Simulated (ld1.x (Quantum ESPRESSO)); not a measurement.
# Platinum: generating and testing a PAW potential

Task: generate the file, and judge it by its errors in other configurations, its logarithmic derivatives, its ghosts and its cutoff.

Program: ld1.x (Quantum ESPRESSO) 7.5. Reference atom: LDA (PW92), scalar-relativistic, spherical and spin-unpolarised. All values are calculated.

### Step 1. Starting point

Typed settings, in words:

```
element                 : platinum (Pt, Z = 78)
type                    : PAW
frozen core             : [Xe] 4f14
valence charge          : 10
reference configuration : 5d8 6s0 6p0 (charge +2)
partial waves           : 6s (bound, empty): rcut 1.25, rcutus 1.75 bohr; 6s channel at -0.95 Ry: rcut 1.25, rcutus 1.75 bohr; 6p (bound, empty): rcut 1.85, rcutus 2.55 bohr; 6p channel at -0.65 Ry: rcut 1.85, rcutus 2.55 bohr; 5d (bound): rcut 2.10, rcutus 2.25 bohr; 5d channel at 2.25 Ry: rcut 2.10, rcutus 2.25 bohr
local potential         : all-electron potential smoothed inside 2.05 bohr (lloc = -1)
core correction         : a·sin(br)/r model core inside 1.10 bohr
augmentation charge     : PSQ, inside the norm-conserving radii
```

### Step 2. The generation run

The input, Pt.in:

```
 &input
   title='Pt', zed=78., rel=1, dft='PW', iswitch=3,
   config='[Xe] 4f14 5d8 6s0 6p0',
   nld=3, rlderiv=2.75, eminld=-4.0, emaxld=5.0, deld=0.02
 /
 &inputp
   pseudotype=3, lpaw=.true., tm=.true., lloc=-1, rcloc=2.05,
   nlcc=.true., rcore=1.10,
   which_augfun='PSQ', rmatch_augfun_nc=.true.,
   file_pseudopw='Pt.UPF', file_wfcaegen='ae.wfc', file_wfcncgen='nc.wfc', file_beta='beta', file_chi='chi', file_wfcusgen='us.wfc'
 /
6
6S  1  0   0.00   0.00  1.25  1.75  0.0
6S  1  0   0.00  -0.95  1.25  1.75  0.0
6P  2  1   0.00   0.00  1.85  2.55  0.0
6P  2  1   0.00  -0.65  1.85  2.55  0.0
5D  3  2   8.00   0.00  2.10  2.25  0.0
5D  3  2   0.00   2.25  2.10  2.25  0.0
 &test
   configts(1)='5d8 6s0 6p0'
 /
```

Launch:

```console
ld1.x < Pt.in > Pt.out
```

What the program wrote to Pt.out (without the banner and most projector matrices):

```text
     Program LD1 v.7.5
     --------------------------- All-electron run ----------------------------

     Pt
     scalar relativistic calculation

     atomic number is 78.00
     dft =PW   lsd =0 sic =0 latt =0  beta=0.20 tr2=1.0E-14
     Exchange-correlation= PW
                           (   1   4   0   0   0   0   0)
     mesh =1277 r(mesh) =  98.81913 a.u. xmin = -7.00 dx = 0.01250
     1 Ry =  13.60569312 eV, c = 137.03599908

     n l     nl                  e(Ry)          e(Ha)          e(eV)
     1 0     1S 1( 2.00)     -5762.0580     -2881.0290    -78396.7929
     2 0     2S 1( 2.00)     -1013.6120      -506.8060    -13790.8940
     2 1     2P 1( 6.00)      -878.9086      -439.4543    -11958.1604
     3 0     3S 1( 2.00)      -239.2508      -119.6254     -3255.1729
     3 1     3P 1( 6.00)      -200.0334      -100.0167     -2721.5937
     4 0     4S 1( 2.00)       -52.5810       -26.2905      -715.4008
     4 1     4P 1( 6.00)       -39.7170       -19.8585      -540.3770
     3 2     3D 1(10.00)      -157.4572       -78.7286     -2142.3148
     5 0     5S 1( 2.00)        -9.0553        -4.5277      -123.2038
     5 1     5P 1( 6.00)        -5.6711        -2.8356       -77.1595
     4 2     4D 1(10.00)       -24.0988       -12.0494      -327.8809
     4 3     4F 1(14.00)        -6.7322        -3.3661       -91.5967
     5 2     5D 1( 8.00)        -1.9238        -0.9619       -26.1748
     6 0     6S 1( 0.00)        -1.6560        -0.8280       -22.5316
     6 1     6P 1( 0.00)        -1.0693        -0.5346       -14.5482

     final scf error:  8.4E-15 reached in  34 iterations

     Etot =  -36804.282165 Ry,  -18402.141082 Ha, -500747.768743 eV

     Ekin =   41047.240581 Ry,   20523.620290 Ha,  558476.158889 eV
     Encl =  -91369.838322 Ry,  -45684.919161 Ha,-1243149.980904 eV
     Eh   =   14204.873485 Ry,    7102.436742 Ha,  193267.149487 eV
     Exc  =    -686.557909 Ry,    -343.278954 Ha,   -9341.096215 eV

     normalization and overlap integrals

     s(1S/1S) =  1.000000  <r> =   0.0172  <r2> =    0.0004  r(max) =   0.0106
     s(2S/2S) =  1.000000  <r> =   0.0724  <r2> =    0.0062  r(max) =   0.0612
     s(2P/2P) =  1.000000  <r> =   0.0652  <r2> =    0.0052  r(max) =   0.0507
     s(3S/3S) =  1.000000  <r> =   0.1872  <r2> =    0.0401  r(max) =   0.1726
     s(3P/3P) =  1.000000  <r> =   0.1883  <r2> =    0.0411  r(max) =   0.1726
     s(4S/4S) =  1.000000  <r> =   0.4153  <r2> =    0.1947  r(max) =   0.3890
     s(4P/4P) =  1.000000  <r> =   0.4422  <r2> =    0.2223  r(max) =   0.4089
     s(3D/3D) =  1.000000  <r> =   0.1705  <r2> =    0.0340  r(max) =   0.1396
     s(5S/5S) =  1.000000  <r> =   0.9501  <r2> =    1.0133  r(max) =   0.8657
     s(5P/5P) =  1.000000  <r> =   1.0988  <r2> =    1.3660  r(max) =   0.9810
     s(4D/4D) =  1.000000  <r> =   0.4685  <r2> =    0.2538  r(max) =   0.4193
     s(4F/4F) =  1.000000  <r> =   0.5160  <r2> =    0.3244  r(max) =   0.3842
     s(5D/5D) =  1.000000  <r> =   1.5581  <r2> =    2.8420  r(max) =   1.2439
     s(6S/6S) =  1.000000  <r> =   2.4708  <r2> =    6.8397  r(max) =   2.1832
     s(6P/6P) =  1.000000  <r> =   3.1127  <r2> =   10.8848  r(max) =   2.7341

     ------------------------ End of All-electron run ------------------------

     --------------------- Generating PAW atomic setup --------------------

      Generating local potential from pseudized AE potential:
      Matching radius rcloc =   2.0500

      Local pseudo, rcloc= 2.051 Estimated cut-off energy=     5.59 Ry

      Computing core charge for nlcc:

       r > 1.11 : true rho core
       r < 1.11 : rho core = a sin(br)/r    a=  17.14  b=   2.27

      Integrated core pseudo-charge :  12.38
      Wfc-us  6S rcutus= 1.765  Estimated cut-off energy=    37.82 Ry
      Wfc-us  6S rcutus= 1.765  Estimated cut-off energy=    38.48 Ry
      Wfc-us  6P rcutus= 2.568  Estimated cut-off energy=    11.14 Ry
      Wfc-us  6P rcutus= 2.568  Estimated cut-off energy=    11.70 Ry
      Wfc-us  5D rcutus= 2.267  Estimated cut-off energy=    23.17 Ry
      Wfc-us  5D rcutus= 2.267  Estimated cut-off energy=    21.06 Ry

     Required augmentation: PSQ   radius:    2.550000

     Q pseudized with Bessel functions
     Expected ecutrho=     233.5942 due to l1=  0   l2=  2

     Estimated PAW energy = -724.113584 Ryd

     The PAW screened D coefficients
     1.81168     1.88860     0.00000     0.00000     0.00000     0.00000
     1.88860     1.97686     0.00000     0.00000     0.00000     0.00000
     0.00000     0.00000     0.50917     0.49038     0.00000     0.00000
     0.00000     0.00000     0.49038     0.47212     0.00000     0.00000
     0.00000     0.00000     0.00000     0.00000    -1.24188    -0.35156
     0.00000     0.00000     0.00000     0.00000    -0.35156     0.41570

     The PAW descreened D coefficients (US)
    -3.72239    -4.05437     0.00000     0.00000     0.00000     0.00000
    -4.05437    -4.40253     0.00000     0.00000     0.00000     0.00000
     0.00000     0.00000     0.76532     0.70017     0.00000     0.00000
     0.00000     0.00000     0.70017     0.64060     0.00000     0.00000
     0.00000     0.00000     0.00000     0.00000     1.98284     2.00063
     0.00000     0.00000     0.00000     0.00000     2.00063     2.06244

     ------------------- End of pseudopotential generation -------------------

     [... the all-electron block is printed once more ...]


     Computing logarithmic derivative in   2.75126

       Warning: n=1, l=0 expected 0 nodes, found 1
       Setting wfc to zero for this iteration
       (This warning will only be printed once per wavefunction)

       Zero norm: self consistency problem; state:  2 (l=  0, j=0.0)
     Computing logarithmic derivative in   2.75126
     Computing the partial wave expansion
     R is outside the sphere for l=    0 j= 0.00
     R is outside the sphere for l=    0 j= 0.00
     R is outside the sphere for l=    1 j= 0.00
     R is outside the sphere for l=    1 j= 0.00
     R is outside the sphere for l=    2 j= 0.00
     R is outside the sphere for l=    2 j= 0.00

     ---------------------- Testing the pseudopotential ----------------------

     Pt
     scalar relativistic calculation

     atomic number is 78.00   valence charge is 10.00
     dft = SLA  PW   NOGX NOGC   lsd =0 sic =0 latt =0  beta=0.20 tr2=1.0E-14
     mesh =1277 r(mesh) =  98.81913 xmin = -7.00 dx = 0.01250

     n l     nl             e AE (Ry)        e PS (Ry)    De AE-PS (Ry)
     3 2     5D   1( 8.00)       -1.92381       -1.92381        0.00000
     1 0     6S   1( 0.00)       -1.65605       -1.65605        0.00000
     2 1     6P   1( 0.00)       -1.06928       -1.06928        0.00000

     eps = 1.9E-15  iter =  3

     Etot =  -36804.282165 Ry,  -18402.141082 Ha, -500747.768743 eV
     Etotps =  -724.113590 Ry,    -362.056795 Ha,   -9852.067297 eV

     Ekin =     128.474768 Ry,      64.237384 Ha,    1747.988273 eV
     Encl =    -203.231822 Ry,    -101.615911 Ha,   -2765.109798 eV
     Ehrt =      37.201364 Ry,      18.600682 Ha,     506.150343 eV
     Ecxc =    -686.557901 Ry,    -343.278951 Ha,   -9341.096114 eV
     (Ecc =     -20.429224 Ry,     -10.214612 Ha,    -277.953748 eV)

     ---------------------- End of pseudopotential test ----------------------
```

It took 4.9 s on 1 thread, shared host. (Generation and the later configuration tests together.)

Partial waves on a coarse radial grid (AE all-electron, PS pseudo):

| r (bohr) | 6s AE | 6s PS | 5d AE | 5d PS |
| --- | --- | --- | --- | --- |
| 0.128 | 0.1619 | 0.3848 | 0.2591 | 0.0019 |
| 0.255 | -0.1465 | 0.7072 | -0.2475 | 0.0143 |
| 0.382 | -0.1932 | 0.9236 | -0.4103 | 0.0457 |
| 0.510 | 0.0824 | 1.0085 | -0.1704 | 0.1015 |
| 0.638 | 0.3088 | 0.9591 | 0.1768 | 0.1815 |
| 0.765 | 0.3728 | 0.7998 | 0.4753 | 0.2803 |
| 0.893 | 0.3021 | 0.5659 | 0.6864 | 0.3907 |
| 1.020 | 0.1549 | 0.3039 | 0.8109 | 0.5000 |
| 1.148 | -0.0231 | 0.0479 | 0.8690 | 0.5985 |
| 1.275 | -0.1979 | -0.1730 | 0.8795 | 0.6748 |
| 1.402 | -0.3537 | -0.3497 | 0.8586 | 0.7229 |
| 1.530 | -0.4841 | -0.4852 | 0.8179 | 0.7408 |
| 1.658 | -0.5858 | -0.5861 | 0.7657 | 0.7298 |
| 1.785 | -0.6592 | -0.6592 | 0.7083 | 0.6958 |
| 1.912 | -0.7082 | -0.7082 | 0.6489 | 0.6466 |
| 2.040 | -0.7361 | -0.7361 | 0.5897 | 0.5899 |
| 2.168 | -0.7462 | -0.7462 | 0.5326 | 0.5327 |
| 2.295 | -0.7419 | -0.7419 | 0.4789 | 0.4789 |
| 2.422 | -0.7261 | -0.7261 | 0.4289 | 0.4289 |
| 2.550 | -0.7015 | -0.7015 | 0.3823 | 0.3823 |
| 2.678 | -0.6704 | -0.6704 | 0.3396 | 0.3396 |
| 2.805 | -0.6352 | -0.6352 | 0.3010 | 0.3010 |
| 2.932 | -0.5970 | -0.5970 | 0.2662 | 0.2662 |
| 3.060 | -0.5571 | -0.5571 | 0.2346 | 0.2346 |
| 3.188 | -0.5167 | -0.5167 | 0.2063 | 0.2063 |
| 3.315 | -0.4769 | -0.4769 | 0.1812 | 0.1812 |

[end of part 1 of 2]
